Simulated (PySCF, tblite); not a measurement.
# CH3Br: deprotonation, NMR shifts, part 2 of 2

tblite 0.8.0 and PySCF 2.14.0. Atoms count from 0.

### 11 Single point (CH₂Br−): wB97X-D3(BJ)/ma-def2-TZVP

Geometry: PBE0-D3(BJ)/ma-def2-SVP.

What the job is given:

```
{"job": {"kind": "sp", "xc": "wB97X", "basis": "ma-def2-TZVP", "d3": "d3bj", "grid": 2}, "charge": -1, "multiplicity": 1}
C     -0.288869    -0.121271    -0.012468
Br     1.742975    -0.239091     0.409588
H     -0.279728     0.807709    -0.628961
H     -0.648575     0.221726     0.985833
```

The log of the run:

```text
coarse grid: 17456 points
cycle   1  E = -2613.3472782679  dE = -1.271e+00  |g| = 3.138e-01  |ddm| = 1.432e+00
cycle   2  E = -2613.3708249305  dE = -2.355e-02  |g| = 1.703e-01  |ddm| = 5.654e-01
cycle   3  E = -2613.3770335998  dE = -6.209e-03  |g| = 4.538e-02  |ddm| = 1.559e-01
cycle   4  E = -2613.3777612696  dE = -7.277e-04  |g| = 1.442e-02  |ddm| = 6.373e-02
cycle   5  E = -2613.3779303182  dE = -1.690e-04  |g| = 5.874e-03  |ddm| = 4.316e-02
cycle   6  E = -2613.3779647500  dE = -3.443e-05  |g| = 2.649e-03  |ddm| = 2.031e-02
cycle   7  E = -2613.3779774705  dE = -1.272e-05  |g| = 9.563e-04  |ddm| = 1.620e-02
cycle   8  E = -2613.3779801898  dE = -2.719e-06  |g| = 3.301e-04  |ddm| = 8.686e-03
final grid: 35032 points
cycle   9  E = -2613.3779759805  dE = -1.741e-07  |g| = 1.778e-04  |ddm| = 1.344e-03
cycle  10  E = -2613.3779760424  dE = -6.190e-08  |g| = 1.144e-04  |ddm| = 7.390e-04
cycle  11  E = -2613.3779760675  dE = -2.513e-08  |g| = 6.753e-05  |ddm| = 4.678e-04
cycle  12  E = -2613.3779760800  dE = -1.241e-08  |g| = 2.238e-05  |ddm| = 5.672e-04
cycle  13  E = -2613.3779760802  dE = -2.788e-10  |g| = 6.132e-06  |ddm| = 6.296e-05
converged SCF energy = -2613.3779760802
```

Wall time 1.7 s (1 thread of Arm Neoverse V1, shared host).

### 12 Single point (CH3Br): wB97X-D3(BJ)/ma-def2-TZVP in benzonitrile

Geometry: PBE0-D3(BJ)/ma-def2-SVP.

What the job is given:

```
{"job": {"kind": "sp", "xc": "wB97X", "basis": "ma-def2-TZVP", "d3": "d3bj", "grid": 2, "solvent": "benzonitrile"}, "charge": 0, "multiplicity": 1}
C     -0.176803    -0.004242    -0.009686
Br     1.754080     0.052535     0.020121
H     -0.488734    -0.654493    -0.834202
H     -0.548691     1.015060    -0.160338
H     -0.523941    -0.403804     0.949378
```

The log of the run:

```text
final grid: 40400 points
cycle   1  E = -2614.0252536780  dE = -5.166e-04  |g| = 1.135e-02  |ddm| = 6.146e-02
cycle   2  E = -2614.0253148285  dE = -6.115e-05  |g| = 6.962e-03  |ddm| = 2.534e-02
cycle   3  E = -2614.0253280687  dE = -1.324e-05  |g| = 2.575e-03  |ddm| = 7.635e-03
cycle   4  E = -2614.0253319585  dE = -3.890e-06  |g| = 4.746e-04  |ddm| = 6.760e-03
cycle   5  E = -2614.0253321469  dE = -1.883e-07  |g| = 7.281e-05  |ddm| = 1.608e-03
cycle   6  E = -2614.0253321515  dE = -4.621e-09  |g| = 2.206e-05  |ddm| = 1.765e-04
converged SCF energy = -2614.0253321515
```

Wall time 1.5 s (1 thread of Arm Neoverse V1, shared host).

### 13 Single point (CH₂Br−): wB97X-D3(BJ)/ma-def2-TZVP in benzonitrile

Geometry: PBE0-D3(BJ)/ma-def2-SVP.

What the job is given:

```
{"job": {"kind": "sp", "xc": "wB97X", "basis": "ma-def2-TZVP", "d3": "d3bj", "grid": 2, "solvent": "benzonitrile"}, "charge": -1, "multiplicity": 1}
C     -0.288869    -0.121271    -0.012468
Br     1.742975    -0.239091     0.409588
H     -0.279728     0.807709    -0.628961
H     -0.648575     0.221726     0.985833
```

The log of the run:

```text
final grid: 35032 points
cycle   1  E = -2613.4725934556  dE = -1.974e-03  |g| = 2.854e-02  |ddm| = 2.481e-01
cycle   2  E = -2613.4728552256  dE = -2.618e-04  |g| = 2.010e-02  |ddm| = 8.995e-02
cycle   3  E = -2613.4729808196  dE = -1.256e-04  |g| = 4.708e-03  |ddm| = 2.323e-02
cycle   4  E = -2613.4730044748  dE = -2.366e-05  |g| = 2.170e-03  |ddm| = 2.507e-02
cycle   5  E = -2613.4730079809  dE = -3.506e-06  |g| = 8.429e-04  |ddm| = 6.333e-03
cycle   6  E = -2613.4730091574  dE = -1.176e-06  |g| = 3.576e-04  |ddm| = 3.458e-03
cycle   7  E = -2613.4730094545  dE = -2.972e-07  |g| = 7.830e-05  |ddm| = 2.454e-03
cycle   8  E = -2613.4730094686  dE = -1.411e-08  |g| = 2.799e-05  |ddm| = 5.435e-04
cycle   9  E = -2613.4730094701  dE = -1.453e-09  |g| = 8.550e-06  |ddm| = 1.947e-04
converged SCF energy = -2613.4730094701
```

It took 1.6 s on 1 thread of Arm Neoverse V1, shared host.

### 14 Deprotonation: wB97X-D3(BJ)/ma-def2-TZVP

This step combines the energies above: geometries from PBE0-D3(BJ)/ma-def2-SVP, zero-point and thermal terms from PBE0-D3(BJ)/ma-def2-SVP.

What the job is given:

```
{"job": {"kind": "ac", "geom": {"xc": "PBE0", "basis": "ma-def2-SVP", "d3": "d3bj", "grid": 1}, "hess": 1, "level": {"xc": "wB97X", "basis": "ma-def2-TZVP", "d3": "d3bj", "solvents": ["benzonitrile"]}}, "charge": 0, "multiplicity": 1}
C     -0.176803    -0.004242    -0.009686
Br     1.754080     0.052535     0.020121
H     -0.488734    -0.654493    -0.834202
H     -0.548691     1.015060    -0.160338
H     -0.523941    -0.403804     0.949378
```

Output (the driver's rows laid out field by field):

```text
deprotonation site by site, wB97X-D3(BJ)/ma-def2-TZVP // PBE0-D3(BJ)/ma-def2-SVP

row 1
  formula                 CH2Br
  charge                  -1
  multiplicity            1
  smiles                  [CH2-]Br
  kept                    yes
  pieces                  1
  point_group             Cs
  atom                    0
  element                 C
  electronic              1688.91
  enthalpy                1655.68
  free_energy             1620.27
  solution                benzonitrile 1381.48
  share_gas               1.0
  share_solution          benzonitrile 1.0
```

Run time: 51 s. Hardware: 1 thread of Arm Neoverse V1, shared host.

Energy needed to remove a proton (kJ/mol, gas phase, 298 K for the thermal columns):

| site | product | electronic | enthalpy | free energy |
| --- | --- | --- | --- | --- |
| C0 | [CH2-]Br | 1688.9 | 1655.7 | 1620.3 |

Free energies in a continuum (kJ/mol, same sign; the bare proton is left unsolvated, so these are no solution acidities or basicities): benzonitrile: C0 1381.5.

### 15 NMR shifts: GIAO PBE0/pcSseg-1

What the job is given:

```
{"job": {"kind": "nmr", "xc": "PBE0", "basis": "pcSseg-1", "pop": false}, "charge": 0, "multiplicity": 1}
C     -0.176803    -0.004242    -0.009686
Br     1.754080     0.052535     0.020121
H     -0.488734    -0.654493    -0.834202
H     -0.548691     1.015060    -0.160338
H     -0.523941    -0.403804     0.949378
```

With the program's defaults for keys left out, this is: GIAO PBE0/pcSseg-1 NMR shielding, non-relativistic, gas phase.

The log of the run:

```text
coarse grid: 19928 points
cycle   1  E = -2613.4225741158  dE = -1.238e+00  |g| = 6.743e-01  |ddm| = 1.879e+00
cycle   2  E = -2613.4303037344  dE = -7.730e-03  |g| = 3.094e-01  |ddm| = 2.288e-01
cycle   3  E = -2613.4342710863  dE = -3.967e-03  |g| = 6.830e-02  |ddm| = 1.204e-01
cycle   4  E = -2613.4345814860  dE = -3.104e-04  |g| = 1.389e-02  |ddm| = 5.526e-02
cycle   5  E = -2613.4346282992  dE = -4.681e-05  |g| = 3.179e-03  |ddm| = 1.645e-02
cycle   6  E = -2613.4346308554  dE = -2.556e-06  |g| = 3.041e-04  |ddm| = 2.649e-03
final grid: 40400 points
cycle   7  E = -2613.4346271780  dE = -1.401e-08  |g| = 2.653e-04  |ddm| = 6.948e-04
cycle   8  E = -2613.4346271813  dE = -3.287e-09  |g| = 2.576e-04  |ddm| = 4.660e-04
cycle   9  E = -2613.4346271903  dE = -9.041e-09  |g| = 2.145e-05  |ddm| = 1.893e-04
cycle  10  E = -2613.4346271905  dE = -1.328e-10  |g| = 9.777e-06  |ddm| = 3.310e-05
converged SCF energy = -2613.4346271905

GIAO shielding tensors (ppm)
atom      isotropic    diamagn.    paramagn.     s11        s22        s33       span
  0 C      163.521     246.387     -82.866    149.654    149.685    191.224     41.570
  1 Br    2503.206    3121.252    -618.046   2227.266   2227.314   3055.038    827.772
  2 H       28.584      28.279       0.305     22.158     26.116     37.478     15.320
  3 H       28.585      28.280       0.305     22.163     26.116     37.477     15.314
  4 H       28.585      28.286       0.298     22.161     26.116     37.477     15.316
```

Run time: 1.9 s. Hardware: 1 thread of Arm Neoverse V1, shared host.

No reference compound was run at this level, so shieldings alone are listed. Atoms listed in one row are averaged.

| atoms | environment | σ (ppm) |
| --- | --- | --- |
| C0 | methyl carbon bonded to Br | 163.5 |
| H2, H3, H4 | hydrogen on a methyl carbon bonded to Br | 28.58 |
| Br1 | bromine bonded to C | 2503 |

### 16 NMR shifts (CH₂Br−): GIAO PBE0/pcSseg-1

What the job is given:

```
{"job": {"kind": "nmr", "xc": "PBE0", "basis": "pcSseg-1", "pop": false}, "charge": -1, "multiplicity": 1}
C     -0.288869    -0.121271    -0.012468
Br     1.742975    -0.239091     0.409588
H     -0.279728     0.807709    -0.628961
H     -0.648575     0.221726     0.985833
```

Level: GIAO PBE0/pcSseg-1 NMR shielding, non-relativistic, gas phase.

The log of the run:

```text
coarse grid: 17456 points
cycle   1  E = -2612.7430534696  dE = -1.337e+00  |g| = 7.222e-01  |ddm| = 1.696e+00
cycle   2  E = -2612.7351990716  dE =  7.854e-03  |g| = 4.767e-01  |ddm| = 8.640e-01
cycle   3  E = -2612.7703977000  dE = -3.520e-02  |g| = 2.267e-01  |ddm| = 6.173e-01
cycle   4  E = -2612.7846993067  dE = -1.430e-02  |g| = 1.884e-02  |ddm| = 2.287e-01
cycle   5  E = -2612.7848158578  dE = -1.166e-04  |g| = 6.004e-03  |ddm| = 3.636e-02
cycle   6  E = -2612.7848228257  dE = -6.968e-06  |g| = 1.178e-03  |ddm| = 7.276e-03
final grid: 35032 points
cycle   7  E = -2612.7848226130  dE =  1.388e-07  |g| = 1.343e-03  |ddm| = 2.483e-03
cycle   8  E = -2612.7848220652  dE =  5.478e-07  |g| = 1.872e-03  |ddm| = 3.095e-03
cycle   9  E = -2612.7848230798  dE = -1.015e-06  |g| = 2.385e-04  |ddm| = 1.829e-03
cycle  10  E = -2612.7848230858  dE = -6.034e-09  |g| = 1.341e-05  |ddm| = 1.883e-04
cycle  11  E = -2612.7848230859  dE = -1.273e-10  |g| = 4.798e-06  |ddm| = 7.473e-05
converged SCF energy = -2612.7848230859

GIAO shielding tensors (ppm)
atom      isotropic    diamagn.    paramagn.     s11        s22        s33       span
  0 C      106.939     245.422    -138.483    -15.429    109.281    226.965    242.394
  1 Br    2859.624    3124.238    -264.613   2583.422   2889.672   3105.780    522.358
  2 H       27.801      30.624      -2.823     21.117     24.180     38.106     16.989
  3 H       27.798      30.666      -2.868     21.114     24.169     38.110     16.996
```

Wall time 1.7 s (1 thread of Arm Neoverse V1, shared host).

No reference compound was run at this level, so shieldings alone are listed. Atoms listed in one row are averaged.

| atoms | environment | σ (ppm) |
| --- | --- | --- |
| C0 | carbanion centre | 106.9 |
| H2, H3 | hydrogen on a carbanion centre | 27.80 |
| Br1 | bromine bonded to C | 2860 |

### 17 Spectra of the species

What the job is given:

```
{"job": {"kind": "ac", "geom": {"xc": "PBE0", "basis": "ma-def2-SVP", "d3": "d3bj", "grid": 1}, "hess": 1, "level": {"xc": "wB97X", "basis": "ma-def2-TZVP", "d3": "d3bj", "solvents": ["benzonitrile"]}, "spectra": true}, "charge": 0, "multiplicity": 1}
C     -0.176803    -0.004242    -0.009686
Br     1.754080     0.052535     0.020121
H     -0.488734    -0.654493    -0.834202
H     -0.548691     1.015060    -0.160338
H     -0.523941    -0.403804     0.949378
```

The log of the run:

```text
nmr CBr +0: GIAO PBE0/pcSseg-1 NMR shielding, non-relativistic, gas phase
nmr [CH2-]Br -1: GIAO PBE0/pcSseg-1 NMR shielding, non-relativistic, gas phase
```

It took 3.7 s on 1 thread of Arm Neoverse V1, shared host.

This step only lists the spectra that were run on the species above.

### 18 Summary of results

What follows sums up all 2 parts.

| quantity | value |
| --- | --- |
| strongest single infrared mode (GFN2-xTB) | 583 cm⁻¹, 52 km/mol |
| zero-point energy (GFN2-xTB) | 22.7 kcal/mol |
| point group | C3v |
| rotational constants (main isotopes) | 154.52, 9.63, 9.63 GHz |
| ΔH of deprotonation, C0 (wB97X-D3(BJ)/ma-def2-TZVP) | 1655.7 kJ/mol |
| shieldings of C, H, Br (PBE0/pcSseg-1, a mean where the table joins atoms) | C0 163.5, H2 28.6, Br1 2503.2 ppm |

In words: All 9 modes are real, so the xTB geometry is a minimum. The strongest single mode, at 583 cm⁻¹, moves mainly C0. Unscaled tight-binding wavenumbers are off by several per cent, some by more. Its intensities can rank the bands wrongly. Relaxing lowered the energy by 0.006 eV in 2 steps; the close pair that moved most is C0–H2, from 1.085 to 1.095 Å (PBE0/ma-def2-SVP). Steps that list no spin-orbit terms leave them out, which matters at and beside the heavy atoms. The ΔH of deprotonation at C0 is 1655.7 kJ/mol at wB97X-D3(BJ)/ma-def2-TZVP; zero-point and thermal terms move it by -33.2 kJ/mol from the electronic value. At PBE0/pcSseg-1: Shielding is most anisotropic at Br1 (span 828 ppm, paramagnetic term -618 ppm).
